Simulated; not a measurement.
**C8H6BF3Se (SMILES CC#CB1C=CC=C(C(F)(F)F)[Se]1): SVWN5-D3(BJ)-ATM/def2-SVPD (accuracy low, damping of r2scan)**

Aim: the energy change on altering one bond length of C8H6BF3Se at SVWN5-D3(BJ)-ATM/def2-SVPD (accuracy low, damping of r2scan), from 2 runs. 

Program for the calculation: unnamed code.

2 further runs of the same task are left out: 1 that didn't finish, 1 set aside as unsound or not needed.

### Step 1. Starting point

The species is C8H6BF3Se (19 atoms), meant as a singlet with charge 0. As SMILES, `CC#CB1C=CC=C(C(F)(F)F)[Se]1`. The shape comes from GFN2-xTB, which is rough for such elements, and wasn't checked as a minimum.

Some bond lengths: C1–C2 1.443 Å, C2–C3 1.209 Å, C3–B4 1.501 Å, B4–C5 1.523 Å, C5–C6 1.360 Å, C6–C7 1.419 Å, C7–C8 1.357 Å, C8–C9 1.497 Å, C9–F10 1.342 Å, C9–F11 1.348 Å, C9–F12 1.342 Å, B4–Se13 1.927 Å, C8–Se13 1.864 Å, C1–H14 1.090 Å, C1–H15 1.090 Å, C1–H16 1.090 Å. Some angles: C1–C2–C3 179.8°, C2–C3–B4 179.1°, C3–B4–C5 122.2°, C3–B4–Se13 118.5°, C5–B4–Se13 119.3°, B4–C5–C6 125.5°, C5–C6–C7 125.0°, C6–C7–C8 125.4°, C7–C8–C9 118.9°, C7–C8–Se13 126.5°.

### Step 2. Energy and forces at SVWN5-D3(BJ)-ATM/def2-SVPD (accuracy low, damping of r2scan)

File run.yaml:

```yaml
crystal:
  periodic: [false, false, false]
  atoms:
    - symbol: C
      position_ang: [-4.691370, 0.539980, 0.007390]
    - symbol: C
      position_ang: [-3.265670, 0.318170, -0.005360]
    - symbol: C
      position_ang: [-2.071410, 0.132400, -0.011400]
    - symbol: B
      position_ang: [-0.592080, -0.120970, -0.016380]
    - symbol: C
      position_ang: [-0.009070, -1.527790, -0.007130]
    - symbol: C
      position_ang: [1.316260, -1.833670, -0.003080]
    - symbol: C
      position_ang: [2.371230, -0.884390, -0.009600]
    - symbol: C
      position_ang: [2.215590, 0.463920, -0.031270]
    - symbol: C
      position_ang: [3.433200, 1.334320, 0.000980]
    - symbol: F
      position_ang: [4.453100, 0.840000, -0.718430]
    - symbol: F
      position_ang: [3.908390, 1.497310, 1.251970]
    - symbol: F
      position_ang: [3.194080, 2.567540, -0.470330]
    - symbol: Se
      position_ang: [0.600050, 1.392940, -0.033100]
    - symbol: H
      position_ang: [-4.930800, 1.477850, -0.493630]
    - symbol: H
      position_ang: [-5.044170, 0.591640, 1.037610]
    - symbol: H
      position_ang: [-5.204180, -0.277700, -0.499210]
    - symbol: H
      position_ang: [-0.692390, -2.369090, -0.000920]
    - symbol: H
      position_ang: [1.626540, -2.871230, 0.006930]
    - symbol: H
      position_ang: [3.382720, -1.271230, -0.005040]
basis:
  gaussian:
    orbitals: def2-SVPD
    final_grid: {core_spheres: 4, valence_spheres: 4, degree: 11}
hamiltonian: {xc: {name: SVWN5}, dispersion: {method: d3bjatm, functional: r2scan}, pseudopotentials: {relativity: none}}
accuracy: low
output: {forces: true, orbitals: {seedname: orbitals}}
```

On the command line:

```bash
$ dft run run.yaml --threads 8 --pin off --max-ram 17400MiB --events-out events.jsonl --progress --plain --runs-dir runs
```

Output:

```text
Warning: RAYON_NUM_THREADS=8 ignored (pool sized by the plan → 8); use --threads N
Functional definition: SVWN5
  name "SVWN5"
  exchange = slater_x
  correlation = vwn5_c
2901 factors; their error is unknown
mean field evaluation 1: about -82296.0621 eV, gradient 1.0e2 eV
mean field evaluation 2: about -82094.5183 eV, gradient 2.6e2 eV
mean field evaluation 4: about -82313.5349 eV, gradient 5.6e1 eV
mean field evaluation 8: about -82322.5362 eV, gradient 1.7e0 eV
mean field evaluation 16: about -82322.5026 eV, gradient 5.5e-2 eV
mean field -82322.50259906 eV, -3025.2961703189 hartree, gradient 3.6e-5 eV, S^2 0.000000; 0 other end points of the search recorded, 0 dependent functions left out
the calculation of the forces begins
reference -82322.50268062 eV, -3025.2961733162 hartree; 60, 60 occupied and 278, 278 virtual orbitals, 2901 factors
Total energy: -82322.67863093 eV, -3025.3026393709 hartree
Atom 0 at    -4.691370     0.539980     0.007390 Å, force     1.039446    -0.116074    -0.122423 eV/Å
Atom 1 at    -3.265670     0.318170    -0.005360 Å, force    -2.232847     0.369271     0.024137 eV/Å
Atom 2 at    -2.071410     0.132400    -0.011400 Å, force     2.134158    -0.195850    -0.019169 eV/Å
Atom 3 at    -0.592080    -0.120970    -0.016380 Å, force    -0.004521    -0.462109     0.039700 eV/Å
Atom 4 at    -0.009070    -1.527790    -0.007130 Å, force     0.082974     0.617228    -0.003626 eV/Å
Atom 5 at     1.316260    -1.833670    -0.003080 Å, force     0.339562     0.621790     0.020137 eV/Å
Atom 6 at     2.371230    -0.884390    -0.009600 Å, force    -0.637347     0.137566    -0.014912 eV/Å
Atom 7 at     2.215590     0.463920    -0.031270 Å, force     0.138674     0.503952     0.034609 eV/Å
Atom 8 at     3.433200     1.334320     0.000980 Å, force     0.489071     0.216184     0.044042 eV/Å
Atom 9 at     4.453100     0.840000    -0.718430 Å, force    -0.308852    -0.249801     0.009728 eV/Å
Atom 10 at     3.908390     1.497310     1.251970 Å, force    -0.129141    -0.134553     0.081743 eV/Å
Atom 11 at     3.194080     2.567540    -0.470330 Å, force    -0.279251     0.027311    -0.076693 eV/Å
Atom 12 at     0.600050     1.392940    -0.033100 Å, force     0.198702    -0.173051    -0.037364 eV/Å
Atom 13 at    -4.930800     1.477850    -0.493630 Å, force    -0.221428     0.530811    -0.248781 eV/Å
Atom 14 at    -5.044170     0.591640     1.037610 Å, force    -0.382179     0.042437     0.559035 eV/Å
Atom 15 at    -5.204180    -0.277700    -0.499210 Å, force    -0.391476    -0.438387    -0.214543 eV/Å
Atom 16 at    -0.692390    -2.369090    -0.000920 Å, force    -0.583444    -0.485533    -0.000124 eV/Å
Atom 17 at     1.626540    -2.871230     0.006930 Å, force     0.016245    -0.757290     0.004621 eV/Å
Atom 18 at     3.382720    -1.271230    -0.005040 Å, force     0.731654    -0.053902    -0.080115 eV/Å
Dipole moment:    -0.616640    -0.370762    -0.007276 e Å
```

Run time: 2 s. Hardware: 8 threads of Intel Xeon 6975P-C (Granite Rapids), shared host; peak memory 0.8 GiB.

### Step 3. The distorted shape, same level

File run.yaml:

```yaml
crystal:
  periodic: [false, false, false]
  atoms:
    - symbol: C
      position_ang: [-5.543685, -0.069292, -0.015185]
    - symbol: C
      position_ang: [-4.117985, -0.291102, -0.027935]
    - symbol: C
      position_ang: [-2.923725, -0.476872, -0.033975]
    - symbol: B
      position_ang: [-1.444395, -0.730242, -0.038955]
    - symbol: C
      position_ang: [-0.861385, -2.137062, -0.029705]
    - symbol: C
      position_ang: [0.463945, -2.442942, -0.025655]
    - symbol: C
      position_ang: [1.518915, -1.493662, -0.032175]
    - symbol: C
      position_ang: [1.363275, -0.145352, -0.053845]
    - symbol: C
      position_ang: [3.433200, 1.334320, 0.000980]
    - symbol: F
      position_ang: [4.453100, 0.840000, -0.718430]
    - symbol: F
      position_ang: [3.908390, 1.497310, 1.251970]
    - symbol: F
      position_ang: [3.194080, 2.567540, -0.470330]
    - symbol: Se
      position_ang: [-0.252265, 0.783668, -0.055675]
    - symbol: H
      position_ang: [-5.783115, 0.868578, -0.516205]
    - symbol: H
      position_ang: [-5.896485, -0.017632, 1.015035]
    - symbol: H
      position_ang: [-6.056495, -0.886972, -0.521785]
    - symbol: H
      position_ang: [-1.544705, -2.978362, -0.023495]
    - symbol: H
      position_ang: [0.774225, -3.480502, -0.015645]
    - symbol: H
      position_ang: [2.530405, -1.880502, -0.027615]
basis:
  gaussian:
    orbitals: def2-SVPD
    final_grid: {core_spheres: 4, valence_spheres: 4, degree: 11}
hamiltonian: {xc: {name: SVWN5}, dispersion: {method: d3bjatm, functional: r2scan}, pseudopotentials: {relativity: none}}
accuracy: low
output: {forces: true, orbitals: {seedname: orbitals}}
```

On the command line:

```bash
$ dft run run.yaml --threads 8 --pin off --max-ram 17400MiB --events-out events.jsonl --progress --plain --runs-dir runs
```

Output:

```text
Warning: RAYON_NUM_THREADS=8 ignored (pool sized by the plan → 8); use --threads N
[... 4 set-up lines as earlier in the session ...]
2901 factors; their error is unknown
mean field evaluation 1: about -82288.1206 eV, gradient 1.1e2 eV
mean field evaluation 2: about -81767.9106 eV, gradient 3.8e2 eV
mean field evaluation 4: about -82270.4299 eV, gradient 1.2e2 eV
mean field evaluation 8: about -82318.7129 eV, gradient 3.8e0 eV
mean field evaluation 16: about -82318.8249 eV, gradient 5.5e-2 eV
mean field -82318.68952608 eV, -3025.1560424715 hartree, gradient 3.0e-5 eV, S^2 0.000000; 0 other end points of the search recorded, 0 dependent functions left out
the calculation of the forces begins
reference -82318.68961223 eV, -3025.1560456375 hartree; 60, 60 occupied and 278, 278 virtual orbitals, 2901 factors
Total energy: -82318.85831874 eV, -3025.1622454873 hartree
Atom 0 at    -5.543685    -0.069292    -0.015185 Å, force     1.168285    -0.160482    -0.108959 eV/Å
Atom 1 at    -4.117985    -0.291102    -0.027935 Å, force    -2.404801     0.459050     0.006571 eV/Å
Atom 2 at    -2.923725    -0.476872    -0.033975 Å, force     2.293985    -0.107742    -0.016559 eV/Å
Atom 3 at    -1.444395    -0.730242    -0.038955 Å, force    -0.204136    -0.959833     0.012834 eV/Å
Atom 4 at    -0.861385    -2.137062    -0.029705 Å, force     0.135017     0.649161    -0.009727 eV/Å
Atom 5 at     0.463945    -2.442942    -0.025655 Å, force    -0.081061     0.886501    -0.006209 eV/Å
Atom 6 at     1.518915    -1.493662    -0.032175 Å, force     0.397388     0.993703    -0.064749 eV/Å
Atom 7 at     1.363275    -0.145352    -0.053845 Å, force     0.674499     0.992198     0.138491 eV/Å
Atom 8 at     3.433200     1.334320     0.000980 Å, force     0.329005     0.027124     0.080071 eV/Å
Atom 9 at     4.453100     0.840000    -0.718430 Å, force    -1.265681    -0.287008     0.282020 eV/Å
Atom 10 at     3.908390     1.497310     1.251970 Å, force    -0.873268    -0.503272    -0.531966 eV/Å
Atom 11 at     3.194080     2.567540    -0.470330 Å, force    -0.608922    -0.933650     0.115153 eV/Å
Atom 12 at    -0.252265     0.783668    -0.055675 Å, force     1.160601     0.215447    -0.015985 eV/Å
Atom 13 at    -5.783115     0.868578    -0.516205 Å, force    -0.270167     0.542688    -0.228323 eV/Å
Atom 14 at    -5.896485    -0.017632     1.015035 Å, force    -0.373922     0.020583     0.557640 eV/Å
Atom 15 at    -6.056495    -0.886972    -0.521785 Å, force    -0.398760    -0.431656    -0.225543 eV/Å
Atom 16 at    -1.544705    -2.978362    -0.023495 Å, force    -0.569667    -0.446321     0.009371 eV/Å
Atom 17 at     0.774225    -3.480502    -0.015645 Å, force     0.153492    -0.772430    -0.000087 eV/Å
Atom 18 at     2.530405    -1.880502    -0.027615 Å, force     0.738113    -0.184062     0.005955 eV/Å
Dipole moment:    -0.659455    -0.357860    -0.003688 e Å
```

Run time: 2 s. Hardware: 8 threads of Intel Xeon 6975P-C (Granite Rapids), shared host; peak memory 0.8 GiB.

### Step 4. Outcome

Level: SVWN5-D3(BJ)-ATM/def2-SVPD (accuracy low, damping of r2scan).

| quantity | value |
| --- | --- |
| first shape: total energy | -3025.30264 Eh |
| first shape: dipole moment | 3.46 D |
| first shape: HOMO energy | -6.28 eV |
| first shape: LUMO energy | -3.37 eV |
| first shape: HOMO–LUMO gap | 2.90 eV |
| first shape: dispersion energy | -16.98 kJ/mol |
| first shape: largest force on an atom | 2.263 eV/Å |
| distorted shape: total energy | -3025.16225 Eh |
| distorted shape: dipole moment | 3.60 D |
| distorted shape: HOMO energy | -6.21 eV |
| distorted shape: LUMO energy | -4.22 eV |
| distorted shape: HOMO–LUMO gap | 1.99 eV |
| distorted shape: dispersion energy | -16.28 kJ/mol |
| distorted shape: largest force on an atom | 2.448 eV/Å |
| energy change with the C8–C9 bond stretched from 1.497 to 2.545 Å | 3.820 eV |

In words: With the C8–C9 bond stretched from 1.497 to 2.545 Å the energy rises by 3.82 eV (369 kJ/mol). The first shape isn't relaxed at this level, so the change isn't measured from a minimum. The largest force (first shape) is 2.26 eV/Å: the shape isn't a stationary point for this species at this level. The accuracy setting (first shape) is loose, so the last digits carry no meaning. The accuracy setting (distorted shape) is loose, so the last digits carry no meaning.
